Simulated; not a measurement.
# IrRu5: what a guessed cell relaxes into, part 2 of 3

The task: take a trial cell of IrRu5 to zero force and stress.

DFT PBE, scalar-relativistic, plane waves, PAW. The steps go on from the part before.

### Step 3. A loose first relaxation

The input, input.yaml:

```yaml
crystal:
  lattice:
    - [2.67345358, 0.0, 0.0]
    - [0.0, 3.78083431, 0.0]
    - [0.0, 0.0, 8.02036074]
  atoms:
    - { symbol: Ru, position: [0.5, 0.5, 0.16666667] }
    - { symbol: Ru, position: [0.0, 0.0, 0.33333333] }
    - { symbol: Ru, position: [0.5, 0.5, 0.5] }
    - { symbol: Ru, position: [0.0, 0.0, 0.66666667] }
    - { symbol: Ru, position: [0.5, 0.5, 0.83333333] }
    - { symbol: Ir, position: [0.0, 0.0, 0.0] }
basis:
  ecutwfc: 420
kpoints:
  mp_grid: { grid: [6, 4, 2] }
hamiltonian:
  xc: pbe
scf:
  occupations: { method: gaussian, width: 0.1 }
  lower_state_search: "off"
output:
  forces: true
  stress: true
  eigenvalues: true
relax:
  adjacent_minimum: "off"
  f_tol: 0.04
  max_steps: 70
  cell: { stress_tol: 0.4 }
```

Launch:

```
> dft run input.yaml --threads 1 --pin off --max-ram 2560MiB --backend cpu --events-out ev --progress --plain --runs-dir out
```

The program printed:

```text
Warning: RAYON_NUM_THREADS=1 ignored (pool sized by the plan → 1); use --threads N
Engine: dft, x86_64-unknown-linux-gnu
Pseudopotentials: kind: paw
Pseudopotential: Ru, paw, valence charge 16, recommended cutoff 420 eV (normal), Ru.paw
Pseudopotential: Ir, paw, valence charge 17, recommended cutoff 420 eV (normal), Ir.paw
Functional definition: PBE
  parameter kappa = 0.804
  parameter beta = 0.06672455060314922
  exchange = pbe_x(kappa = kappa, mu = beta*pi^2/3)
  correlation = pbe_c(beta = beta)
Crystal: 6 atoms, lattice volume = 81.069 Å³
Basis set: ecut = 420 eV, 1587 PW (Γ), exchange–correlation on 36×54×108 points (8 copies of the dense FFT grid, shifted against one another)
Bands: 59, of which v1, the nominal top of the filled ones, is band 49 counted from 1 (48 counted from 0)
Symmetry: 8 space group operations
Space group: Pmmm (ITA 47), of the structure as read, at distance tolerance 4.3e-5 Å
k-points: 24 of 48
Non-local potential: Ru, projectors of the file, l = 0: 3, l = 1: 2, l = 2: 2, l = 3: 1
Non-local potential: Ir, projectors of the file, l = 0: 3, l = 1: 2, l = 2: 2, l = 3: 1
PAW form: soft (Blöchl's): semilocal exchange-correlation on the pseudo side does not see the compensation charge
PAW one-centre angular grid: Ru, 590 points (default); XC on 64 Gauss nodes
PAW one-centre angular grid: Ir, 590 points (default); XC on 64 Gauss nodes
Initial density: superposition of atomic densities (neutral atoms: chi_scale 0, normalization atom), corrected by the library's trained network
Initial wavefunctions: pseudopotential atomic-orbital guess
Functional: x = pbe(κ = 0.804, μ = 0.2195149727645171), c = pbe(β = 0.06672455060314922)
SCF iter   1: F=—  HF=-41328.162284 eV  |F-HF|=—  |Δ(HF+E_count)|=         —  Δρ=8.49e-3  dr2=8.67e-2  ethr=1.77e-3  ⟨swp⟩=5.6  Hψ=4342  notcnv=0  defer=1
preconditioner: auto → Kerker (q_TF=auto, 2.811 Å⁻¹)  [metal: Δε(μ)=0.026 eV  Ē_g=5.623 eV  σ=0.100 eV  W_gap=0.15  n_scr=22 (ndim 8)  ℏωp=28.9 eV  f_vac=0.000  D(μ)=6.40/eV (n_scr^D=78)]
SCF iter   2: F=—  HF=-41328.163907 eV  |F-HF|=—  |Δ(HF+E_count)|=   1.62e-3  Δρ=4.44e-3  dr2=3.18e-2  ethr=8.93e-5  ⟨swp⟩=1.0  Hψ=1633  notcnv=0  defer=1
SCF iter   3: F=—  HF=-41328.163151 eV  |F-HF|=—  |Δ(HF+E_count)|=   7.57e-4  Δρ=5.64e-4  dr2=1.30e-3  ethr=3.28e-5  ⟨swp⟩=1.2  Hψ=1376  notcnv=0  defer=1
SCF iter   4: F=—  HF=-41328.163049 eV  |F-HF|=—  |Δ(HF+E_count)|=   1.02e-4  Δρ=1.85e-4  dr2=9.12e-5  ethr=1.34e-6  ⟨swp⟩=2.2  Hψ=2083  notcnv=0  defer=1
SCF iter   5: F=—  HF=-41328.162952 eV  |F-HF|=—  |Δ(HF+E_count)|=   9.70e-5  Δρ=5.57e-5  dr2=2.32e-6  ethr=9.41e-8  ⟨swp⟩=1.6  Hψ=1508  notcnv=0  defer=1
SCF iter   6: F=—  HF=-41328.162952 eV  |F-HF|=—  |Δ(HF+E_count)|=   1.89e-7  Δρ=1.31e-5  dr2=1.94e-7  ethr=2.39e-9  ⟨swp⟩=2.1  Hψ=2028  notcnv=0  defer=1
SCF iter   7: F=-41328.162952 eV  HF=-41328.162952 eV  |F-HF|=1.96e-9  |Δ(HF+E_count)|=   5.46e-9  Δρ=2.94e-6  dr2=5.96e-9  ethr=1.03e-10  ⟨swp⟩=7.5  Hψ=4549  notcnv=0
SCF 1 converged in 7 iterations: F = -41328.162952 eV  dr2 = 5.96e-9
relax step   1: F+E_penalty+E_count = -41328.16295168 eV  Δ(F+E_penalty+E_count) = +0.000e0 eV  max|allowed force component| = 4.966e-1 eV/Å  Δτ_max = 0.0000 Å  P = +11.107 GPa  Ω = 81.069 Å³  (7 SCF iters, dr2 threshold 1.00e-7 eV, accepted)
Crystal: 6 atoms, lattice volume = 86.984 Å³
Basis set: ecut = 420 eV, 1695 PW (Γ), exchange–correlation on 36×54×108 points (8 copies of the dense FFT grid, shifted against one another)
Initial density: handed on by an earlier stage of this run
Initial wavefunctions: those handed on with the density
iter 1 solved again at ethr=7.46e-5 eV; its pass at ethr=3.10e-3 eV (dr2=7.23e-2 eV) is discarded
SCF iter   1: F=—  HF=-41328.153382 eV  |F-HF|=—  |Δ(HF+E_count)|=         —  Δρ=7.82e-3  dr2=7.16e-2  ethr=7.46e-5  ⟨swp⟩=2.3  Hψ=6665  notcnv=0
preconditioner: auto → Kerker (q_TF=auto, 2.778 Å⁻¹)  [metal: Δε(μ)=0.019 eV  Ē_g=5.105 eV  σ=0.100 eV  W_gap=0.11  n_scr=26 (ndim 8)  ℏωp=27.9 eV  f_vac=0.000  D(μ)=6.99/eV (n_scr^D=84)]
SCF iter   2: F=—  HF=-41328.148935 eV  |F-HF|=—  |Δ(HF+E_count)|=   4.45e-3  Δρ=4.37e-3  dr2=2.35e-2  ethr=7.39e-5  ⟨swp⟩=1.0  Hψ=1416  notcnv=0
SCF iter   3: F=—  HF=-41328.147537 eV  |F-HF|=—  |Δ(HF+E_count)|=   1.40e-3  Δρ=6.46e-4  dr2=1.19e-3  ethr=2.42e-5  ⟨swp⟩=1.0  Hψ=1417  notcnv=0
SCF iter   4: F=—  HF=-41328.147419 eV  |F-HF|=—  |Δ(HF+E_count)|=   1.18e-4  Δρ=1.93e-4  dr2=8.70e-5  ethr=1.23e-6  ⟨swp⟩=1.1  Hψ=1418  notcnv=0
SCF iter   5: F=—  HF=-41328.146891 eV  |F-HF|=—  |Δ(HF+E_count)|=   5.28e-4  Δρ=5.48e-5  dr2=1.13e-5  ethr=8.97e-8  ⟨swp⟩=1.8  Hψ=1696  notcnv=0
SCF iter   6: F=-41328.146890 eV  HF=-41328.146891 eV  |F-HF|=1.34e-7  |Δ(HF+E_count)|=   7.72e-7  Δρ=1.84e-5  dr2=2.79e-7  ethr=6.19e-10  ⟨swp⟩=3.2  Hψ=5136  notcnv=0
SCF 2 converged in 6 iterations: F = -41328.146890 eV  dr2 = 2.79e-7
relax step   2: F+E_penalty+E_count = -41328.14689041 eV  Δ(F+E_penalty+E_count) = +1.606e-2 eV  max|allowed force component| = 1.400e-1 eV/Å  Δτ_max = 0.0385 Å  P = -10.794 GPa  Ω = 86.984 Å³  energy of the carried Pulay correction = -2.876e-3 eV  (6 SCF iters, dr2 threshold 6.00e-7 eV, rejected (line search))
Crystal: 6 atoms, lattice volume = 83.910 Å³
Basis set: ecut = 420 eV, 1651 PW (Γ), exchange–correlation on 36×54×108 points (8 copies of the dense FFT grid, shifted against one another)
iter 1 solved again at ethr=1.16e-5 eV; its pass at ethr=3.10e-3 eV (dr2=1.12e-2 eV) is discarded
SCF iter   1: F=—  HF=-41328.291858 eV  |F-HF|=—  |Δ(HF+E_count)|=         —  Δρ=3.74e-3  dr2=1.11e-2  ethr=1.16e-5  ⟨swp⟩=2.0  Hψ=6880  notcnv=0
preconditioner: auto → Kerker (q_TF=auto, 2.795 Å⁻¹)  [metal: Δε(μ)=0.008 eV  Ē_g=5.378 eV  σ=0.100 eV  W_gap=0.05  n_scr=26 (ndim 8)  ℏωp=28.4 eV  f_vac=0.000  D(μ)=6.36/eV (n_scr^D=78)]
SCF iter   2: F=—  HF=-41328.290587 eV  |F-HF|=—  |Δ(HF+E_count)|=   1.27e-3  Δρ=2.07e-3  dr2=3.33e-3  ethr=1.15e-5  ⟨swp⟩=1.0  Hψ=1416  notcnv=0
SCF iter   3: F=—  HF=-41328.290238 eV  |F-HF|=—  |Δ(HF+E_count)|=   3.50e-4  Δρ=3.02e-4  dr2=1.27e-4  ethr=3.44e-6  ⟨swp⟩=2.3  Hψ=1815  notcnv=0
SCF iter   4: F=—  HF=-41328.290226 eV  |F-HF|=—  |Δ(HF+E_count)|=   1.23e-5  Δρ=6.11e-5  dr2=8.96e-6  ethr=1.31e-7  ⟨swp⟩=1.1  Hψ=1418  notcnv=0
SCF iter   5: F=—  HF=-41328.289905 eV  |F-HF|=—  |Δ(HF+E_count)|=   3.21e-4  Δρ=1.64e-5  dr2=7.14e-7  ethr=9.24e-9  ⟨swp⟩=2.1  Hψ=1732  notcnv=0
SCF iter   6: F=—  HF=-41328.289891 eV  |F-HF|=—  |Δ(HF+E_count)|=   1.33e-5  Δρ=5.25e-6  dr2=1.56e-8  ethr=7.36e-10  ⟨swp⟩=2.1  Hψ=2037  notcnv=0
SCF iter   7: F=-41328.289891 eV  HF=-41328.289891 eV  |F-HF|=8.73e-10  |Δ(HF+E_count)|=   1.12e-9  Δρ=1.13e-6  dr2=1.48e-9  ethr=3.96e-12  ⟨swp⟩=4.0  Hψ=4953  notcnv=0
SCF 3 converged in 7 iterations: F = -41328.289891 eV  dr2 = 1.48e-9
relax step   3: F+E_penalty+E_count = -41328.28989122 eV  Δ(F+E_penalty+E_count) = -1.269e-1 eV  max|allowed force component| = 7.218e-2 eV/Å  Δτ_max = 0.0260 Å  P = -0.674 GPa  Ω = 83.910 Å³  energy of the carried Pulay correction = -1.407e-3 eV  (7 SCF iters, accepted)
Crystal: 6 atoms, lattice volume = 83.794 Å³
iter 1 solved again at ethr=1.85e-7 eV; its pass at ethr=3.10e-3 eV (dr2=1.80e-4 eV) is discarded
SCF iter   1: F=—  HF=-41328.290995 eV  |F-HF|=—  |Δ(HF+E_count)|=         —  Δρ=4.33e-4  dr2=1.78e-4  ethr=1.85e-7  ⟨swp⟩=2.2  Hψ=5233  notcnv=0
preconditioner: auto → Kerker (q_TF=auto, 2.796 Å⁻¹)  [metal: Δε(μ)=0.004 eV  Ē_g=5.381 eV  σ=0.100 eV  W_gap=0.02  n_scr=26 (ndim 8)  ℏωp=28.4 eV  f_vac=0.000  D(μ)=6.33/eV (n_scr^D=78)]
SCF iter   2: F=—  HF=-41328.290681 eV  |F-HF|=—  |Δ(HF+E_count)|=   3.14e-4  Δρ=2.23e-4  dr2=5.31e-5  ethr=1.84e-7  ⟨swp⟩=1.0  Hψ=1416  notcnv=0
SCF iter   3: F=—  HF=-41328.290677 eV  |F-HF|=—  |Δ(HF+E_count)|=   4.32e-6  Δρ=3.56e-5  dr2=2.20e-6  ethr=5.48e-8  ⟨swp⟩=1.0  Hψ=1417  notcnv=0
iter 4 did not close the SCF: its close was put off for the readings that it lacked (scf_convergence_deferred on its scf_iter line)
SCF iter   4: F=-41328.290676 eV  HF=-41328.290676 eV  |F-HF|=8.57e-8  |Δ(HF+E_count)|=   3.27e-7  Δρ=8.59e-6  dr2=1.15e-7  ethr=2.27e-9  ⟨swp⟩=2.0  Hψ=1799  notcnv=0
iter 5 did not close the SCF: its close was put off for the readings that it lacked (scf_convergence_deferred on its scf_iter line)
SCF iter   5: F=-41328.290676 eV  HF=-41328.290676 eV  |F-HF|=7.02e-9  |Δ(HF+E_count)|=   1.34e-8  Δρ=1.78e-6  dr2=8.53e-9  ethr=1.19e-10  ⟨swp⟩=2.0  Hψ=1921  notcnv=0
SCF iter   6: F=-41328.290676 eV  HF=-41328.290676 eV  |F-HF|=1.09e-10  |Δ(HF+E_count)|=  2.11e-10  Δρ=6.59e-7  dr2=2.53e-10  ethr=8.79e-12  ⟨swp⟩=2.0  Hψ=3183  notcnv=0
SCF 4 converged in 6 iterations: F = -41328.290676 eV  dr2 = 2.53e-10
relax step   4: F+E_penalty+E_count = -41328.29067641 eV  Δ(F+E_penalty+E_count) = -7.852e-4 eV  max|allowed force component| = 3.198e-2 eV/Å  Δτ_max = 0.0029 Å  P = -0.243 GPa  Ω = 83.794 Å³  energy of the carried Pulay correction = -1.351e-3 eV  (6 SCF iters, dr2 threshold 6.00e-7 eV, accepted)
Basis set: ecut = 420 eV, 1651 PW (Γ), exchange–correlation on 40×54×120 points (8 copies of the dense FFT grid, shifted against one another)
Initial wavefunctions: pseudopotential atomic-orbital guess (no wavefunctions were taken with the density)
iter 1 solved again at ethr=3.42e-8 eV; its pass at ethr=3.10e-3 eV (dr2=3.32e-5 eV) is discarded
SCF iter   1: F=—  HF=-41328.291741 eV  |F-HF|=—  |Δ(HF+E_count)|=         —  Δρ=1.82e-4  dr2=1.78e-6  ethr=3.42e-8  ⟨swp⟩=3.1  Hψ=8316  notcnv=0
preconditioner: auto → Kerker (q_TF=auto, 2.796 Å⁻¹)  [metal: Δε(μ)=0.005 eV  Ē_g=5.380 eV  σ=0.100 eV  W_gap=0.03  n_scr=26 (ndim 8)  ℏωp=28.4 eV  f_vac=0.000  D(μ)=6.33/eV (n_scr^D=78)]
SCF iter   2: F=—  HF=-41328.291769 eV  |F-HF|=—  |Δ(HF+E_count)|=   2.80e-5  Δρ=9.30e-5  dr2=4.47e-7  ethr=1.84e-9  ⟨swp⟩=1.0  Hψ=1416  notcnv=0
iter 3 did not close the SCF: its close was put off for the readings that it lacked (scf_convergence_deferred on its scf_iter line)
SCF iter   3: F=-41328.291778 eV  HF=-41328.291778 eV  |F-HF|=7.45e-9  |Δ(HF+E_count)|=   9.15e-6  Δρ=3.96e-6  dr2=2.45e-9  ethr=4.60e-10  ⟨swp⟩=2.9  Hψ=2574  notcnv=0
iter 4 did not close the SCF: its close was put off for the readings that it lacked (scf_convergence_deferred on its scf_iter line)
SCF iter   4: F=-41328.291778 eV  HF=-41328.291778 eV  |F-HF|=3.64e-11  |Δ(HF+E_count)|=   7.80e-9  Δρ=4.66e-7  dr2=1.12e-10  ethr=2.52e-12  ⟨swp⟩=2.0  Hψ=2517  notcnv=0
iter 5 did not close the SCF: its close was put off for the readings that it lacked (scf_convergence_deferred on its scf_iter line)
SCF iter   5: F=-41328.291778 eV  HF=-41328.291778 eV  |F-HF|=0.00e0  |Δ(HF+E_count)|=  1.46e-11  Δρ=7.73e-8  dr2=6.38e-12  ethr=1.00e-12  ⟨swp⟩=1.0  Hψ=1416  notcnv=0
iter 6 did not close the SCF: its close was put off for the readings that it lacked (scf_convergence_deferred on its scf_iter line)
SCF iter   6: F=-41328.291778 eV  HF=-41328.291778 eV  |F-HF|=0.00e0  |Δ(HF+E_count)|=    0.00e0  Δρ=1.88e-8  dr2=1.03e-12  ethr=1.00e-12  ⟨swp⟩=1.0  Hψ=1416  notcnv=0
SCF iter   7: F=-41328.291778 eV  HF=-41328.291778 eV  |F-HF|=7.28e-12  |Δ(HF+E_count)|=    0.00e0  Δρ=6.40e-9  dr2=7.59e-14  ethr=1.00e-12  ⟨swp⟩=1.0  Hψ=2929  notcnv=0
SCF 5 converged in 7 iterations: F = -41328.291778 eV  dr2 = 7.59e-14
relax step   5: F+E_penalty+E_count = -41328.29177810 eV  Δ(F+E_penalty+E_count) = -1.102e-3 eV  max|allowed force component| = 3.204e-2 eV/Å  Δτ_max = 0.0000 Å  P = -0.264 GPa  Ω = 83.794 Å³  stress off target by 3.28e-1 GPa  SCF on the basis re-selected at this cell (its energy is not comparable with the rows above)  (7 SCF iters)
basis re-selected at this cell: Δ(F+E_penalty+E_count) = -1.102e-3 eV, ΔP = -0.021 GPa vs the last step (what re-selecting the basis moved, of the pressure what is left beyond the Pulay correction that the steps carried, after the strain that the cell walked since its last selection, with what the two solves' SCF thresholds leave and, on support functions, any second-order correction that the steps lacked; it is no measure of the basis error at this ecutwfc). The dense FFT grid was sized anew with the basis: this SCF ran on 20×27×60 points, the steps before it on 18×27×54, so part of this shift can come from that change (see relax.cell in the input reference). This SCF's stress stands 3.28e-1 GPa from its target on what of the cell is left free (relax.cell.stress_tol is 4.00e-1 GPa) and its largest allowed force component is 3.20e-2 eV/Å (relax.f_tol is 4.00e-2 eV/Å): within both
SCF converged after 7 iterations
Free energy (F): -41328.291778 eV
Harris-Foulkes:  -41328.291778 eV  (|F-HF|=7.28e-12)
Internal energy: -41328.260148 eV  (E = F + TS)
E sigma→0 (E₀):  -41328.275963 eV
Entropy (-TS):   -0.031630 eV (-5.272 meV/atom)
Fermi energy:    23.288778 eV
--- Per-component energies (eV) ---
  E_band       = -400.116659
  E_kinetic    = 3190.476427
  E_local      = -7487.443305  (includes V_loc(G=0)·N_el)
  E_nonlocal   = 1788.490716
  E_hartree    = 2471.650056
  E_xc         = -1219.731601
  E_vxc        = -1494.922206  (∫ρ·V_xc dr)
  E_paw        = -26526.955000  (= ΣΔE_a)
  E_vpaw       = -1340.017526  (= ΣTr[D̂ρ^β])
  E_aug_tail   = -0.000870  (compensation charges beyond the density's cutoff)
  E_ewald      = -13544.746571
  E_smearing   = -0.031630  (= −TS)
  E_closure    = 0.000000  (closes the sum)
  Σ components = -41328.291778   (vs F -41328.291778, Δ=0.00e0)
--- Forces (eV/Å), atoms counted from 1 ---
  atom   1  Ru    -0.00000000     0.00000000     0.03203643
  atom   2  Ru     0.00000000     0.00000000    -0.03025683
  atom   3  Ru    -0.00000000     0.00000000     0.00000000
  atom   4  Ru    -0.00000000     0.00000000     0.03025683
  atom   5  Ru     0.00000000     0.00000000    -0.03203643
  atom   6  Ir     0.00000000     0.00000000     0.00000000
  max |Σ_I F_I| component: 6.94e-18 eV/Å
--- Stress (GPa, compression-positive) ---
       -0.327831       0.000000       0.000000
        0.000000      -0.210059       0.000000
        0.000000       0.000000      -0.255455
  P = ⅓ Tr σ = -0.2644 GPa (-2.644 kbar)
--- Band table (eV; the first three rows and the last of 24) ---
  k-point 0: bands = ["-69.2518", "-49.7903", "-49.7227", "-49.6612", "-49.6045", "-49.5898", "-26.1383", "-26.1255", "-25.9194", "-20.0927", "-19.9112", "-19.8800", "-19.8366", "-19.6929", "-19.6629", "-19.6412", "-19.5783", "-19.4947", "-19.4243", "-19.3835", "-19.3127", "-19.2959", "-19.2738", "-19.2407", "14.6578", "16.7025", "17.0170", "17.3224", "17.6997", "18.1141", "18.3444", "19.1178", "19.2379", "19.2608", "19.7127", "20.4187", "20.4391", "20.5722", "20.7746", "20.7841", "20.8774", "21.0229", "21.4949", "21.6189", "21.6240", "21.9859", "22.4886", "22.6674", "22.8405", "23.0930", "23.8908", "24.0806", "24.2828", "24.3435", "24.7482", "25.3039", "25.3129", "26.7900", "29.9819"]
  k-point 1: bands = ["-69.2518", "-49.7865", "-49.7330", "-49.6485", "-49.6129", "-49.5875", "-26.1384", "-26.1255", "-25.9194", "-20.0929", "-19.9210", "-19.9118", "-19.8335", "-19.7011", "-19.6603", "-19.5756", "-19.5298", "-19.5015", "-19.4275", "-19.3782", "-19.3741", "-19.3031", "-19.2725", "-19.2387", "14.9887", "16.0912", "17.0282", "17.4122", "17.5814", "17.9644", "18.7495", "19.0479", "19.3120", "19.7303", "19.7918", "19.9929", "20.0546", "20.2766", "20.6096", "20.8412", "20.9267", "21.1247", "21.5875", "21.9025", "22.3521", "22.5714", "22.6470", "22.8181", "22.8743", "22.8745", "23.0773", "23.1883", "23.8623", "24.0059", "24.8790", "25.0218", "26.9383", "27.0266", "29.7482"]
  k-point 2: bands = ["-69.2517", "-49.7617", "-49.7052", "-49.6617", "-49.6216", "-49.6181", "-26.1416", "-26.1279", "-25.9185", "-20.0674", "-20.0504", "-19.9615", "-19.7796", "-19.7440", "-19.5768", "-19.5306", "-19.4988", "-19.4655", "-19.4078", "-19.3847", "-19.3483", "-19.3249", "-19.3122", "-19.2895", "15.4001", "16.9279", "17.2867", "17.2909", "17.5741", "18.0203", "18.1072", "19.3399", "19.4493", "19.9935", "20.4723", "20.6458", "20.6486", "20.7518", "20.8219", "20.9787", "21.0187", "21.0373", "21.0662", "21.1824", "21.5140", "21.5877", "22.4421", "22.9950", "23.2989", "23.3302", "23.8937", "23.8968", "24.1841", "24.2036", "24.2849", "24.4186", "24.7604", "24.8011", "28.7164"]
  k-point 23: bands = ["-69.2303", "-49.6374", "-49.6368", "-49.6347", "-49.6110", "-49.5980", "-26.3297", "-26.0971", "-26.0907", "-20.1617", "-20.1473", "-20.0065", "-20.0047", "-19.8620", "-19.8522", "-19.7452", "-19.6201", "-19.5193", "-19.5175", "-19.5020", "-19.4967", "-19.4847", "-19.3880", "-19.3749", "17.2546", "17.3750", "17.8216", "17.8681", "18.0596", "18.4477", "19.2783", "19.4988", "19.5927", "19.7186", "19.7377", "19.8545", "19.9140", "19.9245", "20.7599", "21.1582", "21.1944", "21.2642", "21.7493", "21.8028", "21.8648", "21.9107", "22.4969", "22.7087", "24.4821", "24.6080", "24.6433", "24.6511", "25.1555", "25.2076", "27.4009", "27.5964", "27.6927", "27.7075", "30.6185"]
--- Relaxed structure (4 steps of the walk, 3 accepted, 1 SCFs on fresh bases) ---
  F+E_penalty+E_count = -41328.29177810 eV   max|allowed force component| = 3.204e-2 eV/Å   (the final SCF, on the basis selected at the relaxed cell)
  cell:  # Å, volume = 83.7943 Å³
    - [2.7201568445900475, 0.0, 0.0]
    - [0.0, 3.7704604282078993, 0.0]
    - [0.0, 0.0, 8.17008112260225]
  atoms:
    - { symbol: Ru, position: [0.5, 0.5, 0.17026828448271203] }
    - { symbol: Ru, position: [-3.0016261219742145e-36, 0.0, 0.33417489448671805] }
    - { symbol: Ru, position: [0.5, 0.5, 0.5000000000000001] }
    - { symbol: Ru, position: [-2.1011382853819504e-35, 0.0, 0.665825105513282] }
    - { symbol: Ru, position: [0.5, 0.5, 0.829731715517288] }
    - { symbol: Ir, position: [-2.1011382853819504e-35, 0.0, 0.0] }
```

Run time: 54 s. Hardware: 1 thread of Intel Xeon at 2.50GHz (Skylake/Cascade Lake), shared host; peak memory 0.44 GiB.

The steps of the relaxation:

| step | E - E(step 1) (eV/cell) | largest force component (eV/Å) | pressure (GPa) | volume (Å³) |
| --- | --- | --- | --- | --- |
| 1 | 0.0000 | 0.4966 | 11.11 | 81.07 |
| 2 | 0.0161 | 0.1400 | -10.79 | 86.98 |
| 3 | -0.1269 | 0.0722 | -0.67 | 83.91 |
| 4 | -0.1277 | 0.0320 | -0.24 | 83.79 |
| 5 | -0.1288 | 0.0320 | -0.26 | 83.79 |

Step 1 is the start. Step 5 repeats the geometry before it on a plane-wave basis chosen anew for that cell, so its energy need not be comparable with the rows above. Step 2 was tried and not accepted.

|  | before | after | change |
| --- | --- | --- | --- |
| a (Å) | 2.673 | 2.720 | +1.7 % |
| b (Å) | 3.781 | 3.770 | -0.3 % |
| c (Å) | 8.020 | 8.170 | +1.9 % |
| volume (Å³/atom) | 13.51 | 13.97 | +3.4 % |
| shortest distance (Å) | 2.673 | 2.683 | +0.3 % |
| space group (0.01 Å) | Pmmm | Pmmm | same |

The run keeps the 8 symmetry operations of the start, so it could not have lowered the symmetry.

### Step 4. Spin check on a coarse mesh

The input, input.yaml:

```yaml
crystal:
  lattice:
    - [2.7201568446, 0.0, 0.0]
    - [0.0, 3.7704604282, 0.0]
    - [0.0, 0.0, 8.1700811226]
  atoms:
    - { symbol: Ru, position: [0.5, 0.5, 0.1702682845], spin: 1.0 }
    - { symbol: Ru, position: [0.0, 0.0, 0.3341748945], spin: 1.0 }
    - { symbol: Ru, position: [0.5, 0.5, 0.5], spin: 1.0 }
    - { symbol: Ru, position: [0.0, 0.0, 0.6658251055], spin: 1.0 }
    - { symbol: Ru, position: [0.5, 0.5, 0.8297317155], spin: 1.0 }
    - { symbol: Ir, position: [0.0, 0.0, 0.0], spin: 1.0 }
basis:
  ecutwfc: 420
kpoints:
  mp_grid: { grid: [6, 4, 2] }
hamiltonian:
  xc: pbe
scf:
  occupations: { method: gaussian, width: 0.1 }
  lower_state_search: "off"
output:
  forces: true
  stress: true
  eigenvalues: true
  populations: true
magnetization:
  spin_polarized: true
```

Launch:

```
> dft run input.yaml --threads 1 --pin off --max-ram 2560MiB --backend cpu --events-out ev --progress --plain --runs-dir out
```

The program printed, shortened:

```text
[...]
SCF converged after 20 iterations
Magnetization: 0.0000 μB (48.5000 up, 48.5000 down)
Absolute magnetization: 0.0000 μB (∫|ρ↑−ρ↓|, with the PAW one-centre terms)
Spin contamination: 0.0000 ħ² per cell (⟨S²⟩ above its minimum at these occupations)
[...]
        0.000000       0.000000      -0.255453
  P = ⅓ Tr σ = -0.2644 GPa (-2.644 kbar)
--- Band table (eV; the first three rows and the last of 48) ---
[...]
--- Löwdin populations: 6 sites ---
  site symbol       q [e]    m [muB]
     0     Ru     15.9788    -0.0000
     1     Ru     15.9255     0.0000
     2     Ru     15.9068     0.0000
     3     Ru     15.9255     0.0000
     4     Ru     15.9788    -0.0000
     5     Ir     16.6786    -0.0000
  spilling = 0.006248 (of n_electrons = 97.000000)
```

It took 52 s on 1 thread of Intel Xeon at 2.50GHz (Skylake/Cascade Lake), shared host; peak memory 0.5 GiB.

Per atom:

```csv
atom,Löwdin electrons
Ru1,15.98
Ru2,15.93
Ru3,15.91
Ru4,15.93
Ru5,15.98
Ir6,16.68
```

The Löwdin counts miss 0.61 of the 97 electrons, which the atomic orbitals do not span, so they are no charges.

The same cell is solved with trial moments on Ir and Ru. The largest site moment that stays is 0.00 μB and the cell's total 0.00 μB. The workflow keeps spin only above 0.25 μB on a site, so the next run goes without spin.

[end of part 2 of 3]
